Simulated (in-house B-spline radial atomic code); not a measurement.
# P: a fraction of an electron added to 3p

Aim: the energy of P as a fraction of an electron is added to 3p, to see how far it bends away from a straight line.

Program: in-house B-spline radial atomic code version 1. Level of theory: non-relativistic M06-2X, spin-polarised, spherical fractional occupations, point nucleus, basis-set limit. These are calculated values, not measurements, unless marked.

**1. The atom as given**

- element: phosphorus (Z = 15)
- charge: 0
- electrons: 15
- configuration: [Ne] 3s2 3p3
- Hamiltonian: non-relativistic
- nucleus: point

The outer shells:

[Ne] 3s2 3p3
```
[Ne] core
3s [↑↓]
3p [↑ ][↑ ][↑ ]
```

Where spins are not typed, each open shell is filled with up spins first.

**2. The start, at fraction 0**

The run's settings:

```ini
Z = 15
electrons = 15.0
configuration = [Ne] 3s2 3p3
hamiltonian = nr
method = m062x
spin_polarised = True
```

Results of the run (chosen fields of its result record, rounded):

```text
{
  "status": "converged",
  "scf [iteration, energy, orbital gradient]": [
    [1, -341.248446542, 0.0623],
    [2, -341.258048165, 0.0129],
    [3, -341.258198714, 0.00582],
    [4, -341.258238462, 0.00353],
    [5, -341.258260387, 0.000969],
    [6, -341.258262699, 0.000317],
    [7, -341.258262829, 2.93e-05],
    [8, -341.258262832, 4.66e-06],
    [9, -341.258262832, 1.7e-06],
    [10, -341.258262832, 1.55e-07],
    [11, -341.258262832, 5.68e-08]
  ],
  "energy [hartree]": {"total": -341.258262832, "kinetic": 340.805953667, "nuclear": -812.495267707, "coulomb": 153.607797921, "exact_exchange": -12.2172518416, "xc": -10.9594948711},
  "orbitals [hartree, bohr; first row names the columns]": [
    ["name", "occ", "eps", "<r>", "<r^2>", "<1/r>", "r_max", "density_at_nucleus", "spin_orbit_zeta"],
    ["1s up", 1.0, -78.070352, 0.10402, 0.014551, 14.56, 0.067948, 1015.0, "-"],
    ["1s down", 1.0, -78.04936, 0.10398, 0.014538, 14.564, 0.067937, 1015.5, "-"],
    ["2s up", 1.0, -6.8788814, 0.51962, 0.32122, 2.8147, 0.41892, 74.466, "-"],
    ["2s down", 1.0, -6.871314, 0.52031, 0.32208, 2.8097, 0.41929, 74.12, "-"],
    ["2p up", 3.0, -5.0019601, 0.48289, 0.29185, 2.716, 0.35311, "-", 0.022003],
    ["2p down", 3.0, -4.9764889, 0.48462, 0.29403, 2.7072, 0.35414, "-", 0.021824],
    ["3s up", 1.0, -0.67078496, 1.9033, 4.2187, 0.7107, 1.5569, 6.1391, "-"],
    ["3s down", 1.0, -0.5263675, 1.9709, 4.5561, 0.69141, 1.6334, 5.9078, "-"],
    ["3p up", 3.0, -0.30789585, 2.3002, 6.3047, 0.5819, 1.7656, "-", 0.0012334]
  ],
  "sum_r [bohr^k]": {"-1": 54.16635, "1": 14.92525, "2": 30.1188},
  "density_at_nucleus [bohr^-3]": 2191.18,
  "spin_density_at_nucleus [bohr^-3]": 0.0660293,
  "mass_velocity [hartree]": -3.563006,
  "darwin [hartree]": 2.749285
}
```

It took 0.23 s on 1 thread, shared host.

Meta-GGA runs start from a PBE run whose iterations are not counted.

**3. 0.1 electron added to 3p**

The run's settings:

```ini
Z = 15
electrons = 15.1
configuration = [Ne] 3s2 3p3.1
hamiltonian = nr
method = m062x
spin_polarised = True
```

From the record:

```text
{
  "status": "converged",
  "iterations": 11,
  "energy [hartree]": {"total": -341.266492921, "kinetic": 340.811612354, "nuclear": -812.920677168, "coulomb": 154.029009492, "exact_exchange": -12.215763529, "xc": -10.9706740711},
  "orbitals [hartree, bohr; first row names the columns]": [
    ["name", "occ", "eps", "<r>"],
    ["1s up", 1.0, -78.041609, 0.10402],
    ["1s down", 1.0, -78.021454, 0.10398],
    ["2s up", 1.0, -6.8503247, 0.51964],
    ["2s down", 1.0, -6.8432892, 0.5203],
    ["2p up", 3.0, -4.9731472, 0.48292],
    ["2p down", 3.0, -4.9486716, 0.48459],
    ["3s up", 1.0, -0.64187162, 1.9097],
    ["3s down", 1.0, -0.50186082, 1.9608],
    ["3p up", 3.0, -0.28072285, 2.3245],
    ["3p down", 0.1, -0.069574329, 3.2842]
  ],
  "sum_r [bohr^k]": {"-1": 54.19471, "1": 15.3228, "2": 31.91032},
  "energy_minus_base [hartree]": -0.0082300892
}
```

Wall time 0.13 s (1 thread, shared host).

energy_minus_base is the energy less that of the reference run.

**4. 0.2 electron added to 3p**

The run's settings:

```ini
Z = 15
electrons = 15.2
configuration = [Ne] 3s2 3p3.2
hamiltonian = nr
method = m062x
spin_polarised = True
```

From the record:

```text
{
  "status": "converged",
  "iterations": 11,
  "energy [hartree]": {"total": -341.272120145, "kinetic": 340.81531316, "nuclear": -813.343486444, "coulomb": 154.451596444, "exact_exchange": -12.2145075183, "xc": -10.9810357871},
  "orbitals [hartree, bohr; first row names the columns]": [
    ["name", "occ", "eps", "<r>"],
    ["1s up", 1.0, -78.01293, 0.10402],
    ["1s down", 1.0, -77.993617, 0.10398],
    ["2s up", 1.0, -6.8218437, 0.51965],
    ["2s down", 1.0, -6.8152765, 0.52029],
    ["2p up", 3.0, -4.9443953, 0.48295],
    ["2p down", 3.0, -4.9209463, 0.48456],
    ["3s up", 1.0, -0.6128926, 1.9161],
    ["3s down", 1.0, -0.47818743, 1.9547],
    ["3p up", 3.0, -0.25345365, 2.3511],
    ["3p down", 0.2, -0.043678478, 3.2576]
  ],
  "sum_r [bohr^k]": {"-1": 54.2229, "1": 15.72601, "2": 33.80017},
  "energy_minus_base [hartree]": -0.0138573128
}
```

Wall time 0.14 s (1 thread, shared host).

**5. 0.3 electron added to 3p**

The run's settings:

```ini
Z = 15
electrons = 15.3
configuration = [Ne] 3s2 3p3.3
hamiltonian = nr
method = m062x
spin_polarised = True
```

From the record:

```text
{
  "status": "converged",
  "iterations": 11,
  "energy [hartree]": {"total": -341.275358936, "kinetic": 340.816796548, "nuclear": -813.754909326, "coulomb": 154.86711449, "exact_exchange": -12.2136485644, "xc": -10.9907120834},
  "orbitals [hartree, bohr; first row names the columns]": [
    ["name", "occ", "eps", "<r>"],
    ["1s up", 1.0, -77.984951, 0.10402],
    ["1s down", 1.0, -77.966435, 0.10398],
    ["2s up", 1.0, -6.7940435, 0.51966],
    ["2s down", 1.0, -6.7878643, 0.52028],
    ["2p up", 3.0, -4.9163302, 0.48298],
    ["2p down", 3.0, -4.8938684, 0.48452],
    ["3s up", 1.0, -0.5844565, 1.9222],
    ["3s down", 1.0, -0.45516986, 1.9541],
    ["3p up", 3.0, -0.22662147, 2.378],
    ["3p down", 0.3, -0.021646244, 3.2761]
  ],
  "sum_r [bohr^k]": {"-1": 54.25033, "1": 16.14359, "2": 35.89054},
  "energy_minus_base [hartree]": -0.0170961036
}
```

Run time: 0.13 s. Hardware: 1 thread, shared host.

**6. 0.4 electron added to 3p**

The run's settings:

```ini
Z = 15
electrons = 15.4
configuration = [Ne] 3s2 3p3.4
hamiltonian = nr
method = m062x
spin_polarised = True
```

From the record:

```text
{
  "status": "converged",
  "iterations": 12,
  "energy [hartree]": {"total": -341.27654365, "kinetic": 340.81602376, "nuclear": -814.144344124, "coulomb": 155.264568597, "exact_exchange": -12.213164461, "xc": -10.9996274215},
  "orbitals [hartree, bohr; first row names the columns]": [
    ["name", "occ", "eps", "<r>"],
    ["1s up", 1.0, -77.958444, 0.10402],
    ["1s down", 1.0, -77.940661, 0.10398],
    ["2s up", 1.0, -6.7676715, 0.51968],
    ["2s down", 1.0, -6.7618184, 0.52027],
    ["2p up", 3.0, -4.8897086, 0.483],
    ["2p down", 3.0, -4.8681628, 0.48449],
    ["3s up", 1.0, -0.55726077, 1.9277],
    ["3s down", 1.0, -0.43314485, 1.9561],
    ["3p up", 3.0, -0.20088975, 2.405],
    ["3p down", 0.4, -0.0024878397, 3.3714]
  ],
  "sum_r [bohr^k]": {"-1": 54.27629, "1": 16.59782, "2": 38.58373},
  "energy_minus_base [hartree]": -0.0182808176
}
```

Run time: 0.33 s. Hardware: 1 thread, shared host.

**7. Energy against the fraction**

| fraction | energy change (eV) | less the straight line (eV) | level 3p down (eV) | sum of <r²> (bohr²) |
| --- | --- | --- | --- | --- |
| 0 | 0.0000 | 0.0000 | empty | 30.119 |
| 0.1 | -0.2240 | -0.0996 | -1.893 | 31.910 |
| 0.2 | -0.3771 | -0.1284 | -1.189 | 33.800 |
| 0.3 | -0.4652 | -0.0921 | -0.589 | 35.891 |
| 0.4 | -0.4974 | 0.0000 | -0.0677 | 38.584 |

**Reading.** From fraction 0 to 0.4 the energy changes by -0.497 eV. It sags under the straight line by up to 0.13 eV (at 0.2); exact theory is straight between whole electron numbers, so this convex bend is an error (delocalisation) that favours fractional charges. The path stops at 0.4, so the line is drawn to that point and not to a whole electron. Here exact exchange is taken at spherical fractional occupations, which leaves self-interaction in open p, d and f shells; that spoils the energies somewhat, at whole numbers too.

Members of this set that are not shown: 4 did not converge.
